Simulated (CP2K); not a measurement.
**SnNH3Cl (SMILES [NH2][SnH][Cl]): GFN2-xTB**

What is the energy difference between two shapes of SnNH3Cl at GFN2-xTB? 

The results are computed with CP2K 2026.2.

1 further run of the same task is left out (it didn't finish).

## Step 1: Starting point

SnNH3Cl has 6 atoms, charge 0, and is taken as a doublet. SMILES: `[NH2][SnH][Cl]`. The coordinates come from a PBE0-D4/def2-TZVP relaxation. This is one conformer, not always the lowest.

Bond lengths: N1–Sn2 2.035 Å, Sn2–Cl3 2.353 Å, N1–H4 1.013 Å, N1–H5 1.013 Å, Sn2–H6 1.740 Å. Angles: N1–Sn2–Cl3 100.9°, N1–Sn2–H6 106.1°, Cl3–Sn2–H6 106.1°, Sn2–N1–H4 113.9°, Sn2–N1–H5 115.6°, H4–N1–H5 108.4°.

## Step 2: The energy at GFN2-xTB

molecule.xyz

```xyz
6

N     -0.560800     0.198400    -0.887000
Sn     0.076500    -0.457900     0.930400
Cl     2.396400    -0.597000     0.564900
H     -0.144200    -0.292200    -1.669500
H     -1.565100     0.217700    -1.018700
H     -0.160700     0.866800     2.033800
```

job.inp

```
&global
   project job
   run_type ENERGY
   print_level MEDIUM
&end global
&force_eval
   method QUICKSTEP
   &dft
      multiplicity 2
      lsd T
      &qs
         method XTB
         eps_default 1.0E-10
         &xtb
            gfn_type TBLITE
            &tblite
               method GFN2
            &end tblite
            check_atomic_charges F
         &end xtb
      &end qs
      &poisson
         periodic NONE
         poisson_solver ANALYTIC
      &end poisson
      &scf
         scf_guess ATOMIC
         eps_scf 1.0E-07
         max_scf 150
         added_mos 8
         &diagonalization
            algorithm STANDARD
         &end diagonalization
         &mixing
            method DIRECT_P_MIXING
            alpha 0.4
         &end mixing
         &smear ON
            method FERMI_DIRAC
            electronic_temperature [K] 300
         &end smear
      &end scf
      &print
         &moments
            periodic F
            reference COM
            max_moment 1
         &end moments
         &mo ON
            energies T
            occupation_numbers T
            ndigits 6
            &each
               qs_scf 0
            &end each
            add_last NUMERIC
         &end mo
         &hirshfeld OFF
         &end hirshfeld
      &end print
   &end dft
   &subsys
      &cell
         abc 12 9.5 11.7
         periodic NONE
      &end cell
      &topology
         coord_file_name molecule.xyz
         coord_file_format XYZ
         &center_coordinates
         &end center_coordinates
      &end topology
   &end subsys
&end force_eval
```

Launch:

```bash
$ OMP_NUM_THREADS=1 cp2k.psmp -i job.inp > job.out 2>&1
```

Standard output:

```text
CP2K| version string:                                       CP2K version 2026.2
[...]
 GLOBAL| Method name                                                        CP2K
[...]
 GLOBAL| Run type                                                         ENERGY
[...]
                             - Atoms:                                          6
[...]
                             - Spherical basis functions:                     25
[...]
 Number of electrons:                                                         10
[...]
  *** SCF run converged in    33 steps ***
[...]
  Fermi energy:                                                -0.36461626017254
[...]
 TB_DIPOLE| Moment [Debye]         -2.94166066      -0.50977277      -0.02854064
 TB_DIPOLE| Derivative [a.u.]       0.00000000       0.00000000       0.00000000
[...]
 ENERGY| Total FORCE_EVAL ( QS ) energy [hartree]            -11.114994930811175
[...]
```

Run time: 0.34 s. Hardware: 1 thread of Arm Neoverse V1, shared host.

## Step 3: The distorted shape at the same level

molecule.xyz

```xyz
6

N     -0.680532     0.192603    -0.796672
Sn     0.010418    -0.455668     0.988946
Cl     2.275507    -0.527565     0.511798
H     -0.043260    -0.249149    -1.727574
H     -1.621975     0.164530    -0.994814
H     -0.190493     0.962061     1.999902
```

mol.inp

```
&GLOBAL
   PROJECT_NAME mol
   RUN_TYPE ENERGY
   PRINT_LEVEL MEDIUM
&END GLOBAL
&FORCE_EVAL
   METHOD QS
   &DFT
      MULTIPLICITY 2
      LSD T
      &QS
         METHOD XTB
         EPS_DEFAULT 1.0E-10
         &XTB
            GFN_TYPE TBLITE
            &TBLITE
               METHOD GFN2
            &END TBLITE
            CHECK_ATOMIC_CHARGES F
         &END XTB
      &END QS
      ! cluster boundary conditions
      &POISSON
         PERIODIC NONE
         POISSON_SOLVER ANALYTIC
      &END POISSON
      &SCF
         SCF_GUESS ATOMIC
         EPS_SCF 1.0E-07
         MAX_SCF 150
         ADDED_MOS 8
         &DIAGONALIZATION
            ALGORITHM STANDARD
         &END DIAGONALIZATION
         &MIXING
            METHOD DIRECT_P_MIXING
            ALPHA 0.4
         &END MIXING
         &SMEAR ON
            METHOD FERMI_DIRAC
            ELECTRONIC_TEMPERATURE [K] 300
         &END SMEAR
      &END SCF
      &PRINT
         &MOMENTS
            PERIODIC F
            REFERENCE COM
            MAX_MOMENT 1
         &END MOMENTS
         &MO ON
            ENERGIES T
            OCCUPATION_NUMBERS T
            NDIGITS 6
            &EACH
               QS_SCF 0
            &END EACH
            ADD_LAST NUMERIC
         &END MO
         &HIRSHFELD OFF
         &END HIRSHFELD
      &END PRINT
   &END DFT
   &SUBSYS
      ! vacuum box
      &CELL
         ABC 11.9 9.5 11.7
         PERIODIC NONE
      &END CELL
      &TOPOLOGY
         COORD_FILE_NAME molecule.xyz
         COORD_FILE_FORMAT XYZ
         &CENTER_COORDINATES
         &END CENTER_COORDINATES
      &END TOPOLOGY
   &END SUBSYS
&END FORCE_EVAL
```

Launch:

```bash
$ OMP_NUM_THREADS=1 cp2k.psmp -i mol.inp > mol.out 2>&1
```

Standard output:

```text
CP2K| version string:                                       CP2K version 2026.2
[...]
 GLOBAL| Method name                                                        CP2K
[...]
 GLOBAL| Run type                                                         ENERGY
[...]
                             - Atoms:                                          6
[...]
                             - Spherical basis functions:                     25
[...]
 Number of electrons:                                                         10
[...]
  *** SCF run converged in    32 steps ***
[...]
  Fermi energy:                                                -0.36482463069332
[...]
 TB_DIPOLE| Moment [Debye]         -2.77664742      -0.53742945      -0.13083831
 TB_DIPOLE| Derivative [a.u.]       0.00000000       0.00000000       0.00000000
[...]
 ENERGY| Total FORCE_EVAL ( QS ) energy [hartree]            -11.095441909569411
[...]
```

Run time: 0.34 s. Hardware: 1 thread of Arm Neoverse V1, shared host.

## Step 4: What came out

Level: GFN2-xTB.

```
                                                  quantity         value
                                 first shape: total energy  -11.11499 Eh
    first shape: dipole moment (from atomic charges alone)        2.99 D
           first shape: HOMO energy (highest over α and β)     -10.16 eV
            first shape: LUMO energy (lowest over α and β)      -9.69 eV
                             distorted shape: total energy  -11.09544 Eh
distorted shape: dipole moment (from atomic charges alone)        2.83 D
       distorted shape: HOMO energy (highest over α and β)     -10.17 eV
        distorted shape: LUMO energy (lowest over α and β)      -9.68 eV
                    energy change with the atoms displaced      0.532 eV
```

What this shows: With the atoms displaced the energy rises by 0.53 eV (51.3 kJ/mol). The first shape isn't relaxed at this level, so the change isn't measured from a minimum. The dipole (first shape) comes from point charges on the atoms alone, without atomic dipoles, so it is partial. The dipole (distorted shape) comes from point charges on the atoms alone, without atomic dipoles, so it is partial.
